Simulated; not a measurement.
# In4Ru: from a guess to a relaxed structure, part 3 of 3

The task: take a trial cell of In4Ru to zero force and stress.

DFT PBE, scalar-relativistic, plane waves, PAW. Earlier steps stand in the parts before.

### 6 Changed: mp_grid.grid [4, 4, 4], occupations.method fermi_dirac, occupations.width 0.15, dr2_threshold 1.0e-11

The input, input.yaml:

```yaml
crystal:
  lattice:
    - [5.5214406148, 0.0, 0.0]
    - [0.0, 5.5214406148, 0.0]
    - [0.0, 0.0, 5.5214406148]
  atoms:
    - { symbol: In, position: [0.5, 0.5, 0.5] }
    - { symbol: In, position: [0.0, 0.5, 0.5] }
    - { symbol: In, position: [0.5, 0.0, 0.5] }
    - { symbol: In, position: [0.5, 0.5, 0.0] }
    - { symbol: Ru, position: [0.0, 0.0, 0.0], spin: 2.69 }
basis:
  ecutwfc: 420
kpoints:
  mp_grid: { grid: [4, 4, 4] }
hamiltonian:
  xc: pbe
scf:
  occupations: { method: fermi_dirac, width: 0.15 }
  convergence: { dr2_threshold: 1.0e-11 }
output:
  forces: true
  eigenvalues: true
  stress: true
magnetization:
  spin_polarized: true
```

On the command line:

```sh
$ dft run input.yaml --threads 1 --pin off --max-ram 2560MiB --backend cpu --events-out ev --progress --plain --runs-dir out
```

Output:

```text
Warning: RAYON_NUM_THREADS=1 ignored (pool sized by the plan → 1); use --threads N
band count auto-derived: 44 (N_el = 68.0; filled up to band 34; 43 by the electrons, moments and atoms)
Engine: dft, aarch64-unknown-linux-gnu
Pseudopotentials: kind: paw
Pseudopotential: In, paw, valence charge 13, recommended cutoff 420 eV (normal), In.paw
Pseudopotential: Ru, paw, valence charge 16, recommended cutoff 420 eV (normal), Ru.paw
Functional definition: PBE
  parameter kappa = 0.804
  parameter beta = 0.06672455060314922
  exchange = pbe_x(kappa = kappa, mu = beta*pi^2/3)
  correlation = pbe_c(beta = beta)
Crystal: 5 atoms, lattice volume = 168.328 Å³
Basis set: ecut = 420 eV, 3287 PW (Γ), exchange–correlation on 80×80×80 points (8 copies of the dense FFT grid, shifted against one another)
Bands: 44, of which v1, the nominal top of the filled ones, is band 34 counted from 1 (33 counted from 0)
Symmetry: 48 space group operations
Space group: Pm-3m (ITA 221), of the structure as read, at distance tolerance 5.5e-5 Å
Magnetic group: BNS 221.92 (UNI 1594), of the structure as read, at distance tolerance 5.5e-5 Å
k-points: 10 of 64
Non-local potential: In, projectors of the file, l = 0: 2, l = 1: 2, l = 2: 2, l = 3: 2
Non-local potential: Ru, projectors of the file, l = 0: 3, l = 1: 2, l = 2: 2, l = 3: 1
PAW form: soft (Blöchl's): semilocal exchange-correlation on the pseudo side does not see the compensation charge
PAW one-centre angular grid: In, 590 points (default); XC on 64 Gauss nodes
PAW one-centre angular grid: Ru, 590 points (default); XC on 64 Gauss nodes
Initial density: superposition of atomic densities (chi_scale 0.1, normalization cell)
Starting moments: Σ|m| = 2.69 μB on 1 of 5 sites
Initial wavefunctions: pseudopotential atomic-orbital guess
Functional: x = pbe(κ = 0.804, μ = 0.2195149727645171), c = pbe(β = 0.06672455060314922)
iter 1 solved again at ethr=8.23e-4 eV; its pass at ethr=3.10e-3 eV (dr2=5.59e-1 eV) is discarded
SCF iter   1: F=—  HF=-28264.031759 eV  |F-HF|=—  |Δ(HF+E_count)|=         —  Δρ=8.23e-3 (↑8.16e-3 ↓8.23e-3)  dr2=5.68e-1  dr2_m=4.54e-3  M=2.504 μB ∫|m|=2.818 μB  β_m=0.30  ethr=8.23e-4  ⟨swp⟩=1.0  Hψ=4404  notcnv=0
Mixer restart at iter 1: flushing history
preconditioner: auto → Kerker (q_TF=auto, 2.346 Å⁻¹)  [metal: Δε(μ)=0.009 eV  Ē_g=13.172 eV  σ=0.150 eV  W_gap=0.02  n_scr=32 (ndim 8)  ℏωp=22.2 eV  f_vac=0.001  D(μ)=7.32/eV (n_scr^D=80)]
spin=Collinear: Kerker preconditioning applied to the charge; magnetization (m = ρ↑ − ρ↓) channel mixes plain (no charge-response kernel on spin).
SCF iter   2: F=—  HF=-28263.950944 eV  |F-HF|=—  |Δ(HF+E_count)|=   8.08e-2  Δρ=6.28e-3 (↑6.03e-3 ↓6.28e-3)  dr2=3.05e-1  dr2_m=3.44e-3  M=2.476 μB ∫|m|=2.823 μB  β_m=0.65  ethr=8.23e-4  ⟨swp⟩=1.0  Hψ=880  notcnv=0
SCF iter   3: F=—  HF=-28263.896135 eV  |F-HF|=—  |Δ(HF+E_count)|=   5.48e-2  Δρ=2.56e-3 (↑1.71e-3 ↓2.56e-3)  dr2=2.50e-2  dr2_m=1.77e-3  M=2.424 μB ∫|m|=2.867 μB  β_m=0.82  ethr=4.48e-4  ⟨swp⟩=2.0  Hψ=1664  notcnv=0
SCF iter   4: F=—  HF=-28263.897381 eV  |F-HF|=—  |Δ(HF+E_count)|=   1.25e-3  Δρ=1.62e-3 (↑3.89e-4 ↓1.62e-3)  dr2=1.75e-3  dr2_m=1.03e-3  M=2.416 μB ∫|m|=2.893 μB  β_m=0.91  ethr=3.68e-5  ⟨swp⟩=2.5  Hψ=1492  notcnv=0
SCF iter   5: F=—  HF=-28263.900007 eV  |F-HF|=—  |Δ(HF+E_count)|=   2.63e-3  Δρ=1.24e-3 (↑1.55e-4 ↓1.24e-3)  dr2=9.31e-4  dr2_m=6.24e-4  M=2.420 μB ∫|m|=2.899 μB  β_m=0.96  ethr=2.58e-6  ⟨swp⟩=2.0  Hψ=1613  notcnv=0
SCF iter   6: F=—  HF=-28263.902013 eV  |F-HF|=—  |Δ(HF+E_count)|=   2.01e-3  Δρ=7.40e-4 (↑1.24e-4 ↓7.40e-4)  dr2=4.20e-4  dr2_m=2.17e-4  M=2.420 μB ∫|m|=2.896 μB  β_m=0.98  ethr=1.37e-6  ⟨swp⟩=2.0  Hψ=1626  notcnv=0
SCF iter   7: F=—  HF=-28263.902950 eV  |F-HF|=—  |Δ(HF+E_count)|=   9.37e-4  Δρ=1.65e-4 (↑1.06e-4 ↓1.65e-4)  dr2=8.15e-5  dr2_m=1.64e-5  M=2.419 μB ∫|m|=2.891 μB  β_m=0.99  ethr=6.17e-7  ⟨swp⟩=2.1  Hψ=1621  notcnv=0
SCF iter   8: F=—  HF=-28263.902988 eV  |F-HF|=—  |Δ(HF+E_count)|=   3.89e-5  Δρ=5.70e-5 (↑2.60e-5 ↓5.70e-5)  dr2=7.63e-6  dr2_m=1.07e-6  M=2.420 μB ∫|m|=2.891 μB  β_m=0.99  ethr=1.20e-7  ⟨swp⟩=2.1  Hψ=1257  notcnv=0
SCF iter   9: F=—  HF=-28263.902996 eV  |F-HF|=—  |Δ(HF+E_count)|=   7.90e-6  Δρ=4.07e-5 (↑1.09e-5 ↓4.07e-5)  dr2=8.00e-6  dr2_m=6.19e-7  M=2.421 μB ∫|m|=2.892 μB  β_m=1.00  ethr=1.12e-8  ⟨swp⟩=2.0  Hψ=1611  notcnv=0
SCF iter  10: F=—  HF=-28263.902998 eV  |F-HF|=—  |Δ(HF+E_count)|=   1.53e-6  Δρ=2.01e-5 (↑7.84e-6 ↓2.01e-5)  dr2=3.14e-6  dr2_m=9.14e-8  M=2.421 μB ∫|m|=2.892 μB  β_m=1.00  ethr=1.12e-8  ⟨swp⟩=1.9  Hψ=951  notcnv=0
SCF iter  11: F=—  HF=-28263.902998 eV  |F-HF|=—  |Δ(HF+E_count)|=   7.80e-9  Δρ=1.30e-5 (↑4.15e-6 ↓1.30e-5)  dr2=6.74e-7  dr2_m=6.08e-8  M=2.421 μB ∫|m|=2.891 μB  β_m=0.94  ethr=4.62e-9  ⟨swp⟩=2.0  Hψ=1017  notcnv=0
SCF iter  12: F=—  HF=-28263.902998 eV  |F-HF|=—  |Δ(HF+E_count)|=   3.24e-8  Δρ=6.09e-6 (↑1.51e-6 ↓6.09e-6)  dr2=1.61e-7  dr2_m=1.60e-8  M=2.421 μB ∫|m|=2.891 μB  β_m=0.97  ethr=9.91e-10  ⟨swp⟩=2.1  Hψ=1056  notcnv=0
SCF iter  13: F=—  HF=-28263.902998 eV  |F-HF|=—  |Δ(HF+E_count)|=   3.43e-9  Δρ=1.64e-6 (↑7.03e-7 ↓1.64e-6)  dr2=1.40e-8  dr2_m=9.27e-10  M=2.421 μB ∫|m|=2.892 μB  β_m=0.99  ethr=2.37e-10  ⟨swp⟩=1.9  Hψ=962  notcnv=0
SCF iter  14: F=—  HF=-28263.902998 eV  |F-HF|=—  |Δ(HF+E_count)|=  1.78e-10  Δρ=2.07e-7 (↑2.07e-7 ↓2.00e-7)  dr2=2.75e-10  dr2_m=2.12e-11  M=2.421 μB ∫|m|=2.892 μB  β_m=0.99  ethr=2.06e-11  ⟨swp⟩=2.4  Hψ=1463  notcnv=0
SCF iter  15: F=—  HF=-28263.902998 eV  |F-HF|=—  |Δ(HF+E_count)|=  7.60e-10  Δρ=2.57e-7 (↑5.34e-8 ↓2.57e-7)  dr2=2.97e-10  dr2_m=2.47e-11  M=2.421 μB ∫|m|=2.892 μB  β_m=0.99  ethr=1.00e-12  ⟨swp⟩=2.0  Hψ=1114  notcnv=0
SCF iter  16: F=—  HF=-28263.902998 eV  |F-HF|=—  |Δ(HF+E_count)|=  1.82e-11  Δρ=1.07e-8 (↑1.04e-8 ↓1.07e-8)  dr2=1.19e-12  dr2_m=5.36e-15  M=2.421 μB ∫|m|=2.892 μB  β_m=1.00  ethr=1.00e-12  ⟨swp⟩=1.9  Hψ=959  notcnv=0
SCF iter  17: F=-28263.902998 eV  HF=-28263.902998 eV  |F-HF|=7.28e-12  |Δ(HF+E_count)|=  3.64e-12  Δρ=3.33e-8 (↑5.32e-9 ↓3.33e-8)  dr2=6.55e-12  dr2_m=3.43e-13  M=2.421 μB ∫|m|=2.892 μB  ethr=1.00e-12  ⟨swp⟩=4.2  Hψ=3367  notcnv=0
SCF 1 converged in 17 iterations: F = -28263.902998 eV  dr2 = 6.55e-12
SCF converged after 17 iterations
Magnetization: 2.4207 μB (35.2104 up, 32.7896 down)
Absolute magnetization: 2.8969 μB (∫|ρ↑−ρ↓|, with the PAW one-centre terms)
Spin contamination: 0.2281 ħ² per cell (⟨S²⟩ above its minimum at these occupations)
Per-site moments (μB) at R_I (Å): [(-0.0037009849980186756, 1.1387971268025001), (-0.014716686126004134, 1.1387971268025001), (-0.014716686126004026, 1.1387971268025001), (-0.014716686126003846, 1.1387971268025001), (2.5887071920246916, 1.610502341515609)]
Free energy (F): -28263.902998 eV
Harris-Foulkes:  -28263.902998 eV  (|F-HF|=7.28e-12)
Internal energy: -28263.454567 eV  (E = F + TS)
E sigma→0 (E₀):  -28263.678783 eV
Entropy (-TS):   -0.448431 eV (-89.686 meV/atom)
Fermi energy:    7.206133 eV
--- Per-component energies (eV) ---
  E_band       = -559.683506
  E_kinetic    = 1475.133792
  E_local      = -7612.772743  (includes V_loc(G=0)·N_el)
  E_nonlocal   = 1814.927981
  E_hartree    = 2907.088322
  E_xc         = -1046.868523
  E_vxc        = -628.494789  (∫ρ·V_xc dr)
  E_paw        = -20072.722375  (= ΣΔE_a)
  E_vpaw       = -1422.654230  (= ΣTr[D̂ρ^β])
  E_aug_tail   = -0.000080  (compensation charges beyond the density's cutoff)
  E_ewald      = -5728.240940
  E_smearing   = -0.448431  (= −TS)
  E_closure    = 0.000000  (closes the sum)
  Σ components = -28263.902998   (vs F -28263.902998, Δ=0.00e0)
--- Forces (eV/Å), atoms counted from 1 ---
  atom   1  In     0.00000000    -0.00000000     0.00000000
  atom   2  In     0.00000000    -0.00000000    -0.00000000
  atom   3  In     0.00000000    -0.00000000     0.00000000
  atom   4  In     0.00000000     0.00000000    -0.00000000
  atom   5  Ru    -0.00000000     0.00000000    -0.00000000
  max |Σ_I F_I| component: 2.79e-28 eV/Å
--- Stress (GPa, compression-positive) ---
       -0.570054       0.000000       0.000000
        0.000000      -0.570054       0.000000
        0.000000       0.000000      -0.570054
  P = ⅓ Tr σ = -0.5701 GPa (-5.701 kbar)
--- Band table (eV; the first three rows and the last of 20) ---
  k-point 0 ↑: bands = ["-65.4913", "-35.5679", "-35.5679", "-35.5679", "-8.6635", "-8.6635", "-8.2292", "-8.2292", "-8.2292", "-7.9051", "-7.5705", "-7.5705", "-7.5459", "-7.5459", "-7.5459", "-7.5417", "-7.5417", "-7.5417", "-7.5029", "-7.4177", "-7.4177", "-7.4177", "-7.1051", "-7.1051", "-1.4588", "3.6922", "3.6922", "4.5659", "4.5659", "4.5659", "5.5454", "5.6584", "5.6584", "5.7283", "5.7283", "5.7283", "9.5850", "9.5850", "9.5850", "9.9700", "9.9700", "9.9700", "10.0664", "13.3041"]
  k-point 1 ↑: bands = ["-65.4912", "-35.5680", "-35.5680", "-35.5680", "-8.6631", "-8.5512", "-8.2281", "-8.1821", "-8.1821", "-7.8652", "-7.5718", "-7.5718", "-7.5701", "-7.5616", "-7.5459", "-7.5427", "-7.5418", "-7.5418", "-7.5110", "-7.4486", "-7.4486", "-7.4178", "-7.2622", "-7.1056", "-1.2606", "2.1187", "3.8227", "4.6785", "4.6785", "5.0320", "5.4683", "5.6612", "5.7308", "5.8128", "5.8128", "7.5410", "7.9334", "8.8231", "8.8231", "9.5443", "10.1514", "10.1514", "11.8409", "13.3865"]
  k-point 2 ↑: bands = ["-65.4912", "-35.5680", "-35.5679", "-35.5679", "-8.6626", "-8.4250", "-8.2270", "-8.1253", "-8.1253", "-7.7385", "-7.6176", "-7.6176", "-7.5804", "-7.5476", "-7.5459", "-7.5438", "-7.5419", "-7.5419", "-7.5240", "-7.5095", "-7.4692", "-7.4692", "-7.4179", "-7.1060", "-0.9750", "1.1762", "3.9932", "4.7781", "4.7781", "5.2340", "5.5043", "5.7272", "5.7333", "5.9963", "5.9963", "6.6521", "8.0677", "8.0677", "9.2535", "10.5838", "10.5838", "10.7267", "11.2967", "13.0032"]
  k-point 9 ↓: bands = ["-63.8932", "-33.8583", "-33.8583", "-33.8583", "-8.1303", "-8.1303", "-7.9957", "-7.9957", "-7.9957", "-7.7591", "-7.7591", "-7.7591", "-7.6266", "-7.6266", "-7.6266", "-7.6258", "-7.6258", "-7.6258", "-7.5841", "-7.5384", "-7.5384", "-7.5297", "-7.5297", "-7.5297", "0.1294", "1.7244", "1.7244", "1.7244", "5.8295", "5.8295", "5.8295", "7.2782", "7.2782", "7.2782", "7.4482", "7.5732", "7.5732", "11.4661", "11.4661", "12.5028", "12.5028", "12.5028", "12.5134", "12.5134"]
```

Run time: 20 s. Hardware: 1 thread of Arm Neoverse V1, shared host; peak memory 0.48 GiB.

```
    run     ending        energy change  pressure (GPa)  gap (eV)  abs. moment (μB)  force (eV/Å)  cycles     time
 step 5  converged                    0             0.0      0.00              2.94          0.00       -  3.5 min
variant  converged  -9.5 meV/atom (σ→0)            -0.6      0.00              2.90          0.00      17     20 s
```

Changing the k-point mesh, smearing and convergence setting moves the energy by -9.5 meV/atom (σ→0 values), and the pressure goes from 0.0 to -0.6 GPa. More than one kind of setting changed, and this run alone doesn't tell their shares apart. These settings are too coarse to quote as the system's properties.

### 7 Relaxation repeated from the relaxed cell

The input, input.yaml:

```yaml
crystal:
  lattice:
    - [5.5214406148, 0.0, 0.0]
    - [0.0, 5.5214406148, 0.0]
    - [0.0, 0.0, 5.5214406148]
  atoms:
    - { symbol: In, position: [0.5, 0.5, 0.5] }
    - { symbol: In, position: [0.0, 0.5, 0.5] }
    - { symbol: In, position: [0.5, 0.0, 0.5] }
    - { symbol: In, position: [0.5, 0.5, 0.0] }
    - { symbol: Ru, position: [0.0, 0.0, 0.0], spin: 2.89 }
basis:
  ecutwfc: 420
kpoints:
  mp_grid: { grid: [8, 8, 8] }
hamiltonian:
  xc: pbe
scf:
  occupations: { method: gaussian, width: 0.1 }
output:
  forces: true
  stress: true
  eigenvalues: true
  populations: true
magnetization:
  spin_polarized: true
relax:
  adjacent_minimum: "off"
  f_tol: 0.01
  max_steps: 80
  cell: { stress_tol: 0.05 }
```

On the command line:

```sh
$ dft run input.yaml --threads 1 --pin off --max-ram 2560MiB --backend cpu --events-out ev --progress --plain --runs-dir out
```

Output, shortened:

```text
Warning: RAYON_NUM_THREADS=1 ignored (pool sized by the plan → 1); use --threads N
[...]
[... 4 set-up lines as earlier in the session ...]
[...]
Crystal: 5 atoms, lattice volume = 168.328 Å³
[...]
    - [0.0, 0.0, 5.5214406148]
  atoms:
    - { symbol: In, position: [0.5, 0.5, 0.5] }
    - { symbol: In, position: [0.0, 0.5, 0.5] }
    - { symbol: In, position: [0.5, 0.0, 0.5] }
    - { symbol: In, position: [0.5, 0.5, 0.0] }
    - { symbol: Ru, position: [0.0, 0.0, 0.0] }
--- Löwdin populations: 5 sites ---
  site symbol       q [e]    m [muB]
     0     In     13.3605     0.0339
     1     In     12.9068    -0.0694
     2     In     12.9068    -0.0694
     3     In     12.9068    -0.0694
     4     Ru     15.8023     2.7168
  spilling = 0.001720 (of n_electrons = 68.000000)
```

Run time: 90 s. Hardware: 1 thread of Arm Neoverse V1, shared host; peak memory 0.67 GiB.

Relaxation path:

```csv
step,energy from step 1 (eV/cell),largest force component (eV/Å),pressure (GPa),volume (Å³)
1,0.0000,0.0000,-0.01,168.33
2,0.0000,0.0000,-0.01,168.33
```

Step 1 is the start. Step 2 repeats the geometry before it on a plane-wave basis chosen anew for that cell, so its energy need not be comparable with the rows above.

|  | before | after | change |
| --- | --- | --- | --- |
| a (Å) | 5.521 | 5.521 | 0.0 % |
| b (Å) | 5.521 | 5.521 | 0.0 % |
| c (Å) | 5.521 | 5.521 | 0.0 % |
| volume (Å³/atom) | 33.67 | 33.67 | 0.0 % |
| shortest distance (Å) | 2.761 | 2.761 | 0.0 % |
| space group (0.01 Å) | Pm-3m | Pm-3m | same |

Forces and stress were held to the start's 48 operations: a distortion of lower symmetry was not tested.

Site by site:

```
atom  moment in the atom's sphere (μB)  Löwdin electrons
 In1                              0.01             13.36
 In2                             -0.01             12.91
 In3                             -0.01             12.91
 In4                             -0.01             12.91
 Ru5                              2.63             15.80
```

### 8 Results

What follows sums up all 3 parts. Changes of volume or cell count from the first structure of part 1.

```
                              quantity                                                                      value
symmetry at the end (tolerance 0.05 Å)                                                space group Pm-3m (No. 221)
                     conventional cell  a = 5.521 Å, b = 5.521 Å, c = 5.521 Å, α = 90.00°, β = 90.00°, γ = 90.00°
                                volume                                                              33.67 Å³/atom
              energy over the elements                                                              +1.29 eV/atom
                       gap on the mesh                                                               none (metal)
                          total moment                                                               2.54 μB/cell
```

The space group Pm-3m (No. 221) is kept, and the volume per atom grows by 56.2 % from the first guess. With a positive formation energy it can't be a ground state. No finished test with a distortion of lower symmetry is shown, so the end may be a saddle point. Other magnetic orders were not searched.
